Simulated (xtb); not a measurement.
# BSi2SbH6 (SMILES [BH2][Sb]1[SiH2][SiH2]1) at 3 levels

We compute a comparison of 3 runs (GFN-FF, GFN2-xTB, GFN0-xTB) of BSi2SbH6. 

The calculation is run with xtb 6.7.1.

### 1 Starting point

BSi2SbH6 has 10 atoms, charge 0, and is taken as a singlet. As SMILES, `[BH2][Sb]1[SiH2][SiH2]1`. Geometry: optimised at GFN2-xTB. This is one conformer, not always the lowest.

Bond lengths: B1–Sb2 2.130 Å, Sb2–Si3 2.581 Å, Si3–Si4 2.282 Å, B1–H5 1.170 Å, B1–H6 1.168 Å, Si3–H7 1.461 Å, Si3–H8 1.463 Å, Si4–H9 1.460 Å, Si4–H10 1.460 Å. Some angles: B1–Sb2–Si3 95.1°, Sb2–Si3–Si4 67.6°, Sb2–B1–H5 121.5°, Sb2–B1–H6 119.8°, Sb2–Si3–H7 117.2°, Sb2–Si3–H8 128.1°, Si4–Si3–H7 113.2°, Si4–Si3–H8 115.5°, Si3–Si4–H9 125.4°, Si3–Si4–H10 127.0°.

### 2 Energy and gradient at GFN-FF (run 1)

Contents of start.xyz:

```xyz
10

B     -1.604980     1.105380    -0.876650
Sb    -1.479770    -0.177070     0.818930
Si     0.475760    -1.586430    -0.104020
Si     1.191570     0.289310     0.979980
H     -0.909280     0.959830    -1.805680
H     -2.398230     1.962250    -0.898840
H      0.801030    -2.820880     0.606000
H      0.917370    -1.718020    -1.492960
H      1.506620     0.376020     2.403010
H      1.583010     1.558420     0.373120
```

The run is started by

```console
$ xtb start.xyz -c 0 --gff --grad | tee out.txt
```

Log:

```text
* xtb version 6.7.1
[...]
         ::                     SUMMARY                     ::
         :::::::::::::::::::::::::::::::::::::::::::::::::::::
         :: total energy              -0.856174310542 Eh    ::
         :: gradient norm              0.032661587958 Eh/a0 ::
         ::.................................................::
         :: bond energy               -0.907772871177 Eh    ::
         :: angle energy               0.025631201650 Eh    ::
         :: torsion energy             0.000212007011 Eh    ::
         :: repulsion energy           0.034565131622 Eh    ::
         :: electrostat energy        -0.002343647934 Eh    ::
         :: dispersion energy         -0.006420789625 Eh    ::
         :: HB energy                  0.000000000000 Eh    ::
         :: XB energy                  0.000000000000 Eh    ::
         :: bonded atm energy         -0.000045342089 Eh    ::
         :: external energy            0.000000000000 Eh    ::
         :: add. restraining           0.000000000000 Eh    ::
         :: total charge              -0.000000000000 e     ::
[...]
molecular dipole:
                 x           y           z       tot (Debye)
 q only:       -0.091      -0.056       0.118       0.405
           -------------------------------------------------
          | TOTAL ENERGY               -0.856174310542 Eh   |
          | GRADIENT NORM               0.032661587958 Eh/α |
           -------------------------------------------------
########################################################################
[WARNING] Runtime exception occurred
-1- gfnff_setup: Could not read topology file.
########################################################################
[...]
```

Standard error:

```text
normal termination of xtb
```

Run time: 0.021 s. Hardware: 1 thread of Intel Xeon 6975P-C (Granite Rapids), shared host.

### 3 Energy and forces at GFN2-xTB (run 2)

Contents of input.xyz:

```xyz
10

B     -1.604980     1.105380    -0.876650
Sb    -1.479770    -0.177070     0.818930
Si     0.475760    -1.586430    -0.104020
Si     1.191570     0.289310     0.979980
H     -0.909280     0.959830    -1.805680
H     -2.398230     1.962250    -0.898840
H      0.801030    -2.820880     0.606000
H      0.917370    -1.718020    -1.492960
H      1.506620     0.376020     2.403010
H      1.583010     1.558420     0.373120
```

The run is started by

```console
$ xtb input.xyz --grad --gfn 2 --json | tee out.txt
```

Log, shortened:

```text
* xtb version 6.7.1
[...]
          :  # basis functions                  40          :
[...]
          :  # electrons                        22          :
[...]
          :  Hamiltonian                  GFN2-xTB          :
[...]
          :  net charge                          0          :
          :  unpaired electrons                  0          :
[...]
   *** convergence criteria satisfied after 18 iterations ***
[...]
         ::                     SUMMARY                     ::
         :::::::::::::::::::::::::::::::::::::::::::::::::::::
         :: total energy              -9.884802788939 Eh    ::
         :: gradient norm              0.000641148469 Eh/a0 ::
         :: HOMO-LUMO gap              1.892440255601 eV    ::
         ::.................................................::
         :: SCC energy                -9.964539565360 Eh    ::
         :: -> isotropic ES            0.028779707224 Eh    ::
         :: -> anisotropic ES         -0.001153541028 Eh    ::
         :: -> anisotropic XC          0.003125969343 Eh    ::
         :: -> dispersion             -0.008462124735 Eh    ::
         :: repulsion energy           0.079736776421 Eh    ::
         :: add. restraining           0.000000000000 Eh    ::
         :: total charge               0.000000000000 e     ::
         :::::::::::::::::::::::::::::::::::::::::::::::::::::
[...]
        11        2.0000           -0.3213293              -8.7438 (HOMO)
        12                         -0.2517834              -6.8514 (LUMO)
[...]
molecular dipole:
                 x           y           z       tot (Debye)
 q only:        0.604      -0.452       0.360
   full:        0.753      -0.126      -0.226       2.024
molecular quadrupole (traceless):
[...]
          | TOTAL ENERGY               -9.884802788939 Eh   |
          | GRADIENT NORM               0.000641148469 Eh/α |
          | HOMO-LUMO GAP               1.892440255601 eV   |
           -------------------------------------------------
[...]
```

Standard error:

```text
normal termination of xtb
```

Run time: 0.034 s. Hardware: 1 thread of Intel Xeon 6975P-C (Granite Rapids), shared host.

### 4 Energy and forces at GFN0-xTB (run 3)

Contents of coord:

```
$coord
     -3.032972635502      2.088865463639     -1.656628407153  b
     -2.796360027437     -0.334613804887      1.547553415240  sb
      0.899056101052     -2.997918215890     -0.196569311484  si
      2.251740958320      0.546716665115      1.851893807611  si
     -1.718290170600      1.813815826200     -3.412240668714  h
     -4.531997883861      3.708115088047     -1.698561429859  h
      1.513727317609     -5.330690630434      1.145174031523  h
      1.733578054948     -3.246587276630     -2.821285515021  h
      2.847099173884      0.710574817382      4.541030774737  h
      2.991455352544      2.944986987139      0.705094611620  h
$end
```

The run is started by

```console
$ xtb coord --grad --gfn0 > out.txt 2> xtb.err
```

Log, shortened:

```text
* xtb version 6.7.1
[...]
[WARNING] Please study the warnings concerning your input carefully
-1- prog_main_parseArguments: The use of '--gfn0' is discouraged, please use '--gfn 0' next time
########################################################################
[...]
          :  # basis functions                  46          :
[...]
          :  # electrons                        22          :
[...]
 Zeroth order Hamiltonian       ...        0 min,  0.000 sec (  9.283%)
[...]
         ::                     SUMMARY                     ::
         :::::::::::::::::::::::::::::::::::::::::::::::::::::
         :: total energy             -10.818019952813 Eh    ::
         :: gradient norm              0.031720809511 Eh/a0 ::
         :: HOMO-LUMO gap              1.713662117372 eV    ::
         ::.................................................::
         :: H0 energy                -10.878358504646 Eh    ::
         :: repulsion energy           0.109904008067 Eh    ::
         :: electrostat energy        -0.046646760399 Eh    ::
         :: -> Gsolv                   0.000000000000 Eh    ::
         ::    -> Gsasa                0.000000000000 Eh    ::
         ::    -> Gshift               0.000000000000 Eh    ::
         :: dispersion energy         -0.002918695836 Eh    ::
         :: short-range corr.          0.000000000000 Eh    ::
         :: add. restraining           0.000000000000 Eh    ::
         :: total charge              -0.000000000000 e     ::
         :::::::::::::::::::::::::::::::::::::::::::::::::::::
[...]
        11        2.0000           -0.3482962              -9.4776 (HOMO)
        12                         -0.2853203              -7.7640 (LUMO)
[...]
          | TOTAL ENERGY              -10.818019952813 Eh   |
          | GRADIENT NORM               0.031720809511 Eh/α |
          | HOMO-LUMO GAP               1.713662117372 eV   |
           -------------------------------------------------
[...]
```

Standard error:

```text
normal termination of xtb
```

Run time: 0.029 s. Hardware: 1 thread of Intel Xeon 6975P-C (Granite Rapids), shared host.

### 5 All runs side by side

```csv
run,level,energy (Eh),dipole moment (D),dispersion energy (kJ/mol),largest force (eV/Å),wall time
1,GFN-FF,-0.856174,0.41,-16.86,1.248,0.021 s
2,GFN2-xTB,-9.884803,2.02,-22.22,0.022,0.034 s
3,GFN0-xTB,-10.818020,2.18,-7.66,1.173,0.029 s
```

### 6 Outcome

| quantity | value |
| --- | --- |
| run 3: total energy | -10.81802 Eh |
| run 3: dipole moment | 2.18 D |
| run 3: HOMO energy | -9.48 eV |
| run 3: LUMO energy | -7.76 eV |
| run 3: HOMO–LUMO gap | 1.71 eV |
| run 3: dispersion energy | -7.66 kJ/mol |
| run 3: largest force on an atom | 1.173 eV/Å |
| run 3: mean polarisability (D4 model) | 114.9 bohr³ |

**Reading.** The dipole moment runs from 0.41 D (GFN-FF) to 2.18 D (GFN0-xTB). All runs together took 0.084 s, the longest 0.034 s.
